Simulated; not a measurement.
**KAsOs2S4: a short molecular-dynamics run**

What does KAsOs2S4 do over 30 steps of 1.5 fs under a Langevin thermostat at 2000 K? The cell is an element-swapped structure of 8 atoms, taken as it stands, without a relaxation.

Program: an electronic-structure code. Level of theory: DFT LDA, plane waves, PAW, scalar-relativistic, no spin polarisation. These are calculated values, not measurements.

## 1. The system as given

The cell holds 8 atoms (AsKOs2S4): a = 6.151 Å, b = 6.151 Å, c = 6.151 Å, α = 115.48°, β = 115.48°, γ = 98.02°.

Coordinates:

```
K Os As S
1.0
    -3.28274    3.28274    4.03449
     3.28274   -3.28274    4.03449
     3.28274    3.28274   -4.03449
K Os As S
1 2 1 4
Direct
  0.50000 0.50000 0.00000
  0.75000 0.25000 0.50000
  0.25000 0.75000 0.50000
  0.00000 0.00000 0.00000
  0.32111 0.32111 0.36262
  0.67889 0.04151 0.00000
  0.95849 0.95849 0.63738
  0.04151 0.67889 0.00000
```

## 2. Molecular dynamics

Contents of input.yaml:

```yaml
crystal:
  lattice:
    - [-3.282738, 3.282738, 4.034491]
    - [3.282738, -3.282738, 4.034491]
    - [3.282738, 3.282738, -4.034491]
  atoms:
    - { symbol: K, position: [0.5, 0.5, 0.0] }
    - { symbol: Os, position: [0.75, 0.25, 0.5] }
    - { symbol: Os, position: [0.25, 0.75, 0.5] }
    - { symbol: As, position: [0.0, 0.0, 0.0] }
    - { symbol: S, position: [0.32111, 0.32111, 0.36262] }
    - { symbol: S, position: [0.67889, 0.04151, 0.0] }
    - { symbol: S, position: [0.95849, 0.95849, 0.63738] }
    - { symbol: S, position: [0.04151, 0.67889, 0.0] }
kpoints:
  mp_grid: { grid: [3, 3, 3] }
magnetization:
  spin_polarized: false
scf:
  occupations: { method: fermi_dirac, width: 0.05 }
hamiltonian:
  pseudopotentials: { kind: paw }
  xc: lda
basis:
  ecutwfc: 420
md:
  timestep: 1.5
  n_steps: 30
  ensemble: nvt_langevin
  temperature: 2000.0
  initial_velocities: maxwell_boltzmann
  seed: 117499
```

The run is started by

```
$ dft run input.yaml --threads 2 --pin off --max-ram 2560MiB --backend cpu --events-out ev --progress --plain --runs-dir out
```

Output:

```text
Warning: md: disabling space-group detection — thermal motion breaks the input geometry's symmetry, so no spatial operation reduces the k-mesh or symmetrises the density; time reversal is kept, so that k and −k are solved as one point where they differ and the mesh holds both, and exact exchange and, on two spinor components, a DFT+U term hold to it where the run has them: on two components no moment then forms, and a state that bears one, which a typed moment (crystal.atoms[].spin; refused beside efield: under a hybrid functional) reaches, can lie lower, under hf by electronvolts; crystal.symmetry.detect: false (a key that needs symmetry detection or time reversal refuses this as the deck is read) with time_reversal: false beside it drops time reversal too
Warning: RAYON_NUM_THREADS=2 ignored (pool sized by the plan → 2); use --threads N
Engine: dft, x86_64-unknown-linux-gnu
Pseudopotentials: kind: paw
Pseudopotential: K, paw, valence charge 9, recommended cutoff 420 eV (normal), K.paw
Pseudopotential: Os, paw, valence charge 16, recommended cutoff 420 eV (normal), Os.paw
Pseudopotential: As, paw, valence charge 15, recommended cutoff 420 eV (normal), As.paw
Pseudopotential: S, paw, valence charge 6, recommended cutoff 420 eV (normal), S.paw
Functional definition: SPW92
  exchange = slater_x
  correlation = pw_c
Crystal: 8 atoms, lattice volume = 173.909 Å³
Basis set: ecut = 420 eV, 3405 PW (Γ)
Bands: 48, of which v1, the nominal top of the filled ones, is band 40 counted from 1 (39 counted from 0)
Symmetry: 1 space group operations
k-points: 14 of 27 (time reversal used)
Non-local potential: K, projectors of the file, l = 0: 3, l = 1: 2, l = 2: 2
Non-local potential: Os, projectors of the file, l = 0: 3, l = 1: 2, l = 2: 2, l = 3: 1
Non-local potential: As, projectors of the file, l = 0: 2, l = 1: 2, l = 2: 3, l = 3: 1
Non-local potential: S, projectors of the file, l = 0: 2, l = 1: 2, l = 2: 2
PAW form: soft (Blöchl's): semilocal exchange-correlation on the pseudo side does not see the compensation charge
PAW frozen core: K, regenerated for the run's functional, and the local potential with it (the file was generated under x = pbe(κ = 0.804, μ = 0.2195149727645171), c = pbe(β = 0.06672455060314922))
PAW frozen core: Os, regenerated for the run's functional, and the local potential with it (the file was generated under x = pbe(κ = 0.804, μ = 0.2195149727645171), c = pbe(β = 0.06672455060314922))
PAW frozen core: As, regenerated for the run's functional, and the local potential with it (the file was generated under x = pbe(κ = 0.804, μ = 0.2195149727645171), c = pbe(β = 0.06672455060314922))
PAW frozen core: S, regenerated for the run's functional, and the local potential with it (the file was generated under x = pbe(κ = 0.804, μ = 0.2195149727645171), c = pbe(β = 0.06672455060314922))
PAW one-centre angular grid: K, 110 points (default); XC on 64 Gauss nodes
PAW one-centre angular grid: Os, 590 points (default); XC on 64 Gauss nodes
PAW one-centre angular grid: As, 590 points (default); XC on 64 Gauss nodes
PAW one-centre angular grid: S, 110 points (default); XC on 64 Gauss nodes
Initial density: superposition of atomic densities (neutral atoms: chi_scale 0, normalization atom), corrected by the library's trained network
Initial wavefunctions: pseudopotential atomic-orbital guess
Functional: x = slater, c = lda
SCF iter   1: F=—  HF=-31978.822553 eV  |F-HF|=—  |Δ(HF+E_count)|=         —  Δρ=8.52e-3  dr2=1.63e-1  ethr=1.77e-3  ⟨swp⟩=7.7  Hψ=2800  notcnv=0
preconditioner: auto → Kerker (q_TF=auto, 2.397 Å⁻¹)  [metal: Δε(μ)=0.073 eV  Ē_g=8.494 eV  σ=0.050 eV  W_gap=0.35  n_scr=42 (ndim 8)  ℏωp=20.3 eV  f_vac=0.000  D(μ)=7.53/eV (n_scr^D=62)]
SCF iter   2: F=—  HF=-31978.800020 eV  |F-HF|=—  |Δ(HF+E_count)|=   2.25e-2  Δρ=4.75e-3  dr2=4.94e-2  ethr=2.04e-4  ⟨swp⟩=1.0  Hψ=784  notcnv=0  defer=3
SCF iter   3: F=—  HF=-31978.788915 eV  |F-HF|=—  |Δ(HF+E_count)|=   1.11e-2  Δρ=7.76e-4  dr2=2.18e-3  ethr=6.18e-5  ⟨swp⟩=2.0  Hψ=1004  notcnv=0  defer=3
SCF iter   4: F=—  HF=-31978.788468 eV  |F-HF|=—  |Δ(HF+E_count)|=   4.47e-4  Δρ=3.49e-4  dr2=3.67e-4  ethr=2.72e-6  ⟨swp⟩=2.0  Hψ=882  notcnv=0  defer=3
SCF iter   5: F=—  HF=-31978.788372 eV  |F-HF|=—  |Δ(HF+E_count)|=   9.56e-5  Δρ=1.44e-4  dr2=9.90e-5  ethr=4.59e-7  ⟨swp⟩=2.1  Hψ=967  notcnv=0  defer=3
SCF iter   6: F=—  HF=-31978.788349 eV  |F-HF|=—  |Δ(HF+E_count)|=   2.35e-5  Δρ=6.06e-5  dr2=1.99e-5  ethr=1.24e-7  ⟨swp⟩=2.0  Hψ=1076  notcnv=0  defer=3
SCF iter   7: F=—  HF=-31978.788350 eV  |F-HF|=—  |Δ(HF+E_count)|=   1.08e-6  Δρ=3.28e-5  dr2=3.59e-6  ethr=2.49e-8  ⟨swp⟩=2.0  Hψ=944  notcnv=0  defer=3
SCF iter   8: F=—  HF=-31978.788465 eV  |F-HF|=—  |Δ(HF+E_count)|=   1.15e-4  Δρ=1.49e-5  dr2=5.60e-7  ethr=4.48e-9  ⟨swp⟩=2.5  Hψ=1090  notcnv=0  defer=3
SCF iter   9: F=—  HF=-31978.788465 eV  |F-HF|=—  |Δ(HF+E_count)|=   1.77e-7  Δρ=2.87e-6  dr2=2.79e-8  ethr=7.00e-10  ⟨swp⟩=2.0  Hψ=959  notcnv=0  defer=3
SCF iter  10: F=-31978.788465 eV  HF=-31978.788465 eV  |F-HF|=1.52e-9  |Δ(HF+E_count)|=   4.58e-9  Δρ=1.04e-6  dr2=3.42e-9  ethr=1.00e-11  ⟨swp⟩=4.0  Hψ=2223  notcnv=0
SCF 1 converged in 10 iterations: F = -31978.788465 eV  dr2 = 3.42e-9
md step     0: t =     0.00 fs  T =  1750.0 K  F+E_penalty+E_count = -31978.78846518 eV  E_kin = 1.809640 eV  (10 SCF iters)
[... 13 lines left out ...]
md step     1: t =     1.50 fs  T =  1877.0 K  F+E_penalty+E_count = -31978.89551734 eV  E_kin = 1.940980 eV  (8 SCF iters)
[... 12 lines left out ...]
md step     2: t =     3.00 fs  T =  1883.9 K  F+E_penalty+E_count = -31979.09692701 eV  E_kin = 1.948081 eV  (9 SCF iters)
[... 1 line left out ...]
md step     3: t =     4.50 fs  T =  2101.0 K  F+E_penalty+E_count = -31979.37315270 eV  E_kin = 2.172564 eV  (9 SCF iters)
md step     4: t =     6.00 fs  T =  2351.0 K  F+E_penalty+E_count = -31979.68373036 eV  E_kin = 2.431099 eV  (9 SCF iters)
md step     5: t =     7.50 fs  T =  2664.7 K  F+E_penalty+E_count = -31980.01212938 eV  E_kin = 2.755512 eV  (6 SCF iters)
md step     6: t =     9.00 fs  T =  3069.8 K  F+E_penalty+E_count = -31980.35186235 eV  E_kin = 3.174433 eV  (5 SCF iters)
md step     7: t =    10.50 fs  T =  3286.1 K  F+E_penalty+E_count = -31980.68807547 eV  E_kin = 3.398090 eV  (6 SCF iters)
md step     8: t =    12.00 fs  T =  3105.6 K  F+E_penalty+E_count = -31980.99548908 eV  E_kin = 3.211443 eV  (6 SCF iters)
md step     9: t =    13.50 fs  T =  3251.2 K  F+E_penalty+E_count = -31981.27130769 eV  E_kin = 3.362027 eV  (6 SCF iters)
md step    10: t =    15.00 fs  T =  3444.3 K  F+E_penalty+E_count = -31981.52408946 eV  E_kin = 3.561719 eV  (9 SCF iters)
md step    11: t =    16.50 fs  T =  3950.4 K  F+E_penalty+E_count = -31981.75591557 eV  E_kin = 4.085026 eV  (6 SCF iters)
md step    12: t =    18.00 fs  T =  4322.2 K  F+E_penalty+E_count = -31981.96606897 eV  E_kin = 4.469465 eV  (6 SCF iters)
md step    13: t =    19.50 fs  T =  4676.4 K  F+E_penalty+E_count = -31982.14712270 eV  E_kin = 4.835801 eV  (6 SCF iters)
md step    14: t =    21.00 fs  T =  4707.2 K  F+E_penalty+E_count = -31982.29180161 eV  E_kin = 4.867588 eV  (6 SCF iters)
md step    15: t =    22.50 fs  T =  4693.9 K  F+E_penalty+E_count = -31982.39954229 eV  E_kin = 4.853911 eV  (6 SCF iters)
md step    16: t =    24.00 fs  T =  4687.9 K  F+E_penalty+E_count = -31982.47119875 eV  E_kin = 4.847632 eV  (7 SCF iters)
md step    17: t =    25.50 fs  T =  4552.3 K  F+E_penalty+E_count = -31982.50810228 eV  E_kin = 4.707436 eV  (6 SCF iters)
md step    18: t =    27.00 fs  T =  4216.3 K  F+E_penalty+E_count = -31982.51283081 eV  E_kin = 4.359992 eV  (6 SCF iters)
md step    19: t =    28.50 fs  T =  4536.2 K  F+E_penalty+E_count = -31982.49203817 eV  E_kin = 4.690773 eV  (6 SCF iters)
md step    20: t =    30.00 fs  T =  4247.6 K  F+E_penalty+E_count = -31982.45086525 eV  E_kin = 4.392345 eV  (8 SCF iters)
md step    21: t =    31.50 fs  T =  4006.4 K  F+E_penalty+E_count = -31982.39067986 eV  E_kin = 4.142902 eV  (6 SCF iters)
md step    22: t =    33.00 fs  T =  3800.7 K  F+E_penalty+E_count = -31982.31589014 eV  E_kin = 3.930195 eV  (6 SCF iters)
md step    23: t =    34.50 fs  T =  3637.8 K  F+E_penalty+E_count = -31982.23156807 eV  E_kin = 3.761725 eV  (6 SCF iters)
md step    24: t =    36.00 fs  T =  3381.3 K  F+E_penalty+E_count = -31982.14181760 eV  E_kin = 3.496524 eV  (5 SCF iters)
md step    25: t =    37.50 fs  T =  3454.4 K  F+E_penalty+E_count = -31982.05727538 eV  E_kin = 3.572118 eV  (6 SCF iters)
md step    26: t =    39.00 fs  T =  3568.5 K  F+E_penalty+E_count = -31981.97550853 eV  E_kin = 3.690158 eV  (6 SCF iters)
md step    27: t =    40.50 fs  T =  3119.6 K  F+E_penalty+E_count = -31981.89705994 eV  E_kin = 3.225956 eV  (6 SCF iters)
md step    28: t =    42.00 fs  T =  2992.7 K  F+E_penalty+E_count = -31981.82468031 eV  E_kin = 3.094695 eV  (5 SCF iters)
md step    29: t =    43.50 fs  T =  3143.6 K  F+E_penalty+E_count = -31981.75523274 eV  E_kin = 3.250751 eV  (5 SCF iters)
[... 11 lines left out ...]
md step    30: t =    45.00 fs  T =  2945.8 K  F+E_penalty+E_count = -31981.69449784 eV  E_kin = 3.046213 eV  (8 SCF iters)
SCF converged after 8 iterations
Free energy (F): -31981.694498 eV
Harris-Foulkes:  -31981.694498 eV  (|F-HF|=2.83e-9)
Internal energy: -31981.627269 eV  (E = F + TS)
E sigma→0 (E₀):  -31981.660883 eV
Entropy (-TS):   -0.067229 eV (-8.404 meV/atom)
Fermi energy:    8.433722 eV
--- Per-component energies (eV) ---
  E_band       = -952.906783
  E_kinetic    = 1909.471056
  E_local      = -6438.575879  (includes V_loc(G=0)·N_el)
  E_nonlocal   = -522.753449
  E_hartree    = 2753.876997
  E_xc         = -1120.266438
  E_vxc        = -1152.780489  (∫ρ·V_xc dr)
  E_paw        = -22266.030032  (= ΣΔE_a)
  E_vpaw       = -256.023505  (= ΣTr[D̂ρ^β])
  E_aug_tail   = -0.000145  (compensation charges beyond the density's cutoff)
  E_ewald      = -6301.020368
  E_core_change = 3.670988  (= ΣΔE_core)
  E_smearing   = -0.067229  (= −TS)
  E_closure    = -0.000000  (closes the sum)
  Σ components = -31981.694498   (vs F -31981.694498, Δ=0.00e0)
--- Forces (eV/Å), atoms counted from 1 ---
  atom   1  K      0.56913367     0.21061087     0.40310889
  atom   2  Os    -0.88136055    -1.42369486    -0.31446476
  atom   3  Os    -0.28365138    -0.98280996     0.46413400
  atom   4  As     0.48892192    -0.61970077     0.03469256
  atom   5  S     -1.18222630     0.51774118     0.17726657
  atom   6  S     -1.41070618     1.29648890     0.03309033
  atom   7  S      0.76450864    -0.30775801    -0.76111389
  atom   8  S      1.93540084     1.30907954    -0.03672007
  max |Σ_I F_I| component: 4.31e-5 eV/Å
--- MD trajectory: 30 steps, t = 0.0 → 45.0 fs ---
  final state: T = 2945.8 K   F+E_penalty+E_count = -31981.69449784 eV   E_kin = 3.046213 eV
```

Run time: 96 s. Hardware: 2 threads of Intel Xeon Platinum 8375C at 2.90GHz (Ice Lake), shared host; peak memory 0.58 GiB.

## 3. Frames and traces

One step in 3; energies are changes from step 0; msd is the mean square displacement from the start, the centre of mass held:

```tsv
time (fs)	T (K)	potential energy change (meV/atom)	msd S (Å²)	msd As (Å²)	msd Os (Å²)	msd K (Å²)
0.0	1750	0.0	0.000	0.000	0.000	0.000
4.5	2101	-73.1	0.002	0.001	0.001	0.001
9.0	3070	-195.4	0.013	0.005	0.003	0.001
13.5	3251	-310.4	0.037	0.010	0.007	0.003
18.0	4322	-397.2	0.080	0.016	0.013	0.003
22.5	4694	-451.4	0.153	0.021	0.019	0.003
27.0	4216	-465.5	0.251	0.028	0.025	0.004
31.5	4006	-450.3	0.366	0.037	0.031	0.007
36.0	3381	-419.2	0.489	0.049	0.038	0.011
40.5	3120	-388.6	0.617	0.065	0.044	0.017
45.0	2946	-363.3	0.743	0.083	0.053	0.021
```

time (fs), T (K) and a bar:
```
      0.0       1750 
      1.5       1877 #
      4.5       2101 ####
      6.0       2351 ######
      7.5       2665 #########
     10.5       3286 ################
     12.0       3106 ##############
     13.5       3251 ###############
     15.0       3444 #################
     18.0       4322 ##########################
     19.5       4676 ##############################
     21.0       4707 ##############################
     24.0       4688 ##############################
     25.5       4552 ############################
     27.0       4216 #########################
     30.0       4248 #########################
     31.5       4006 #######################
     33.0       3801 #####################
     34.5       3638 ###################
     37.5       3454 #################
     39.0       3569 ##################
     40.5       3120 ##############
     43.5       3144 ##############
     45.0       2946 ############
```

## 4. Positions and forces

Positions (Å) and forces (eV/Å):

```xyz
8
Lattice="-3.283 3.283 4.034 3.283 -3.283 4.034 3.283 3.283 -4.034" Properties=species:S:1:pos:R:3:forces:R:3 pbc="T T T" time_fs=6.0 T=2351 dE=-0.8953
K    -0.007    0.000    4.011    0.068    0.049    0.076
Os    0.036    3.280    2.023    0.056    0.116   -0.049
Os    3.249   -0.010    2.033   -0.038   -0.129   -0.055
As   -0.005   -0.004   -0.048   -0.676    0.381    0.720
S     1.223    1.209    1.129    2.461    2.488    2.927
S    -2.034    2.105    2.915    2.977   -2.993   -3.367
S     2.098    2.093    5.248   -2.375   -2.399    2.594
S     2.051   -2.059    2.846   -2.472    2.488   -2.847
8
Lattice="-3.283 3.283 4.034 3.283 -3.283 4.034 3.283 3.283 -4.034" Properties=species:S:1:pos:R:3:forces:R:3 pbc="T T T" time_fs=12.0 T=3106 dE=-2.2070
K     0.003    0.010    3.990    0.121    0.053    0.182
Os    0.078    3.279    2.025    0.005    0.185   -0.054
Os    3.217   -0.019    2.041   -0.061   -0.225   -0.077
As   -0.014   -0.005   -0.091   -0.721    0.317    0.970
S     1.289    1.228    1.173    1.531    1.597    1.992
S    -1.960    2.062    2.904    1.949   -1.941   -2.504
S     2.063    2.075    5.355   -1.373   -1.521    1.415
S     1.994   -1.998    2.757   -1.450    1.536   -1.924
8
Lattice="-3.283 3.283 4.034 3.283 -3.283 4.034 3.283 3.283 -4.034" Properties=species:S:1:pos:R:3:forces:R:3 pbc="T T T" time_fs=16.5 T=3950 dE=-2.9675
K     0.024    0.012    3.984    0.128    0.071    0.255
Os    0.109    3.284    2.021   -0.087    0.187   -0.086
Os    3.192   -0.019    2.044   -0.065   -0.277   -0.077
As   -0.024   -0.006   -0.117   -0.489    0.196    0.955
S     1.346    1.252    1.224    0.923    1.098    1.394
S    -1.904    2.022    2.881    1.181   -1.140   -1.868
S     2.025    2.055    5.434   -0.800   -1.089    0.803
S     1.943   -1.947    2.681   -0.793    0.954   -1.375
8
Lattice="-3.283 3.283 4.034 3.283 -3.283 4.034 3.283 3.283 -4.034" Properties=species:S:1:pos:R:3:forces:R:3 pbc="T T T" time_fs=22.5 T=4694 dE=-3.6111
K     0.055    0.013    3.989    0.169    0.105    0.341
Os    0.147    3.288    2.019   -0.164    0.113   -0.228
Os    3.161   -0.016    2.044    0.047   -0.436    0.015
As   -0.035   -0.014   -0.139   -0.195    0.073    0.696
S     1.437    1.298    1.305    0.062    0.750    0.766
S    -1.809    1.969    2.835    0.254   -0.162   -1.119
S     1.967    2.032    5.555   -0.253   -0.604    0.193
S     1.865   -1.866    2.535    0.080    0.161   -0.663
8
Lattice="-3.283 3.283 4.034 3.283 -3.283 4.034 3.283 3.283 -4.034" Properties=species:S:1:pos:R:3:forces:R:3 pbc="T T T" time_fs=28.5 T=4536 dE=-3.7036
K     0.091    0.002    4.012    0.220    0.166    0.391
Os    0.180    3.290    2.020   -0.276   -0.182   -0.371
Os    3.142   -0.021    2.052    0.118   -0.639    0.289
As   -0.055   -0.026   -0.157    0.097   -0.170    0.452
S     1.517    1.361    1.373   -0.692    0.564    0.348
S    -1.705    1.918    2.779   -0.535    0.583   -0.550
S     1.896    2.008    5.680    0.134   -0.180   -0.300
S     1.780   -1.798    2.390    0.935   -0.141   -0.259
8
Lattice="-3.283 3.283 4.034 3.283 -3.283 4.034 3.283 3.283 -4.034" Properties=species:S:1:pos:R:3:forces:R:3 pbc="T T T" time_fs=33.0 T=3801 dE=-3.5274
K     0.116   -0.007    4.029    0.320    0.180    0.423
Os    0.203    3.298    2.017   -0.448   -0.524   -0.483
Os    3.131   -0.025    2.067    0.069   -0.837    0.442
As   -0.065   -0.039   -0.173    0.254   -0.292    0.319
S     1.573    1.411    1.426   -1.077    0.496    0.155
S    -1.617    1.886    2.737   -0.986    0.925   -0.247
S     1.848    2.011    5.778    0.395   -0.095   -0.540
S     1.735   -1.767    2.289    1.473    0.148   -0.069
8
Lattice="-3.283 3.283 4.034 3.283 -3.283 4.034 3.283 3.283 -4.034" Properties=species:S:1:pos:R:3:forces:R:3 pbc="T T T" time_fs=39.0 T=3569 dE=-3.1870
K     0.154   -0.014    4.062    0.431    0.176    0.420
Os    0.228    3.308    2.016   -0.683   -1.019   -0.520
Os    3.116   -0.032    2.093   -0.064   -1.011    0.498
As   -0.073   -0.068   -0.194    0.408   -0.426    0.194
S     1.644    1.487    1.505   -1.340    0.504    0.112
S    -1.523    1.849    2.704   -1.299    1.204   -0.061
S     1.778    2.026    5.896    0.704   -0.184   -0.664
S     1.683   -1.727    2.189    1.844    0.756    0.021
8
Lattice="-3.283 3.283 4.034 3.283 -3.283 4.034 3.283 3.283 -4.034" Properties=species:S:1:pos:R:3:forces:R:3 pbc="T T T" time_fs=45.0 T=2946 dE=-2.9060
K     0.175   -0.017    4.103    0.569    0.211    0.403
Os    0.253    3.320    2.013   -0.881   -1.424   -0.314
Os    3.098   -0.042    2.120   -0.284   -0.983    0.464
As   -0.082   -0.107   -0.209    0.489   -0.620    0.035
S     1.704    1.565    1.591   -1.182    0.518    0.177
S    -1.438    1.842    2.684   -1.411    1.296    0.033
S     1.735    2.052    6.016    0.765   -0.308   -0.761
S     1.639   -1.682    2.117    1.935    1.309   -0.037
```

## 5. What came out

| quantity | value |
| --- | --- |
| length | 30 steps of 1.5 fs |
| temperature, first and last step | 1750 and 2946 K |
| temperature, second half | mean 3812 K, from 2946 to 4694 K |
| potential energy, second half | -426 meV/atom from the start |
| mean square displacement, second half | S 0.434, As 0.046, Os 0.035, K 0.010 Å² |

Against a set 2000 K the second half averages 3812 K, going from 4694 to 2946 K over that half; the potential energy of that half lies 426 meV/atom under the start, so the atoms have moved to lower-lying arrangements, and the energy set free heats the cell. The atom that moves most swings out by 1.03 Å (the median distance to the nearest neighbour, bonds to H left out, is 2.03 Å), and none ends a neighbour distance from its start. 45 fs on 8 atoms is far too short and small for converged averages. The k-mesh is coarse.
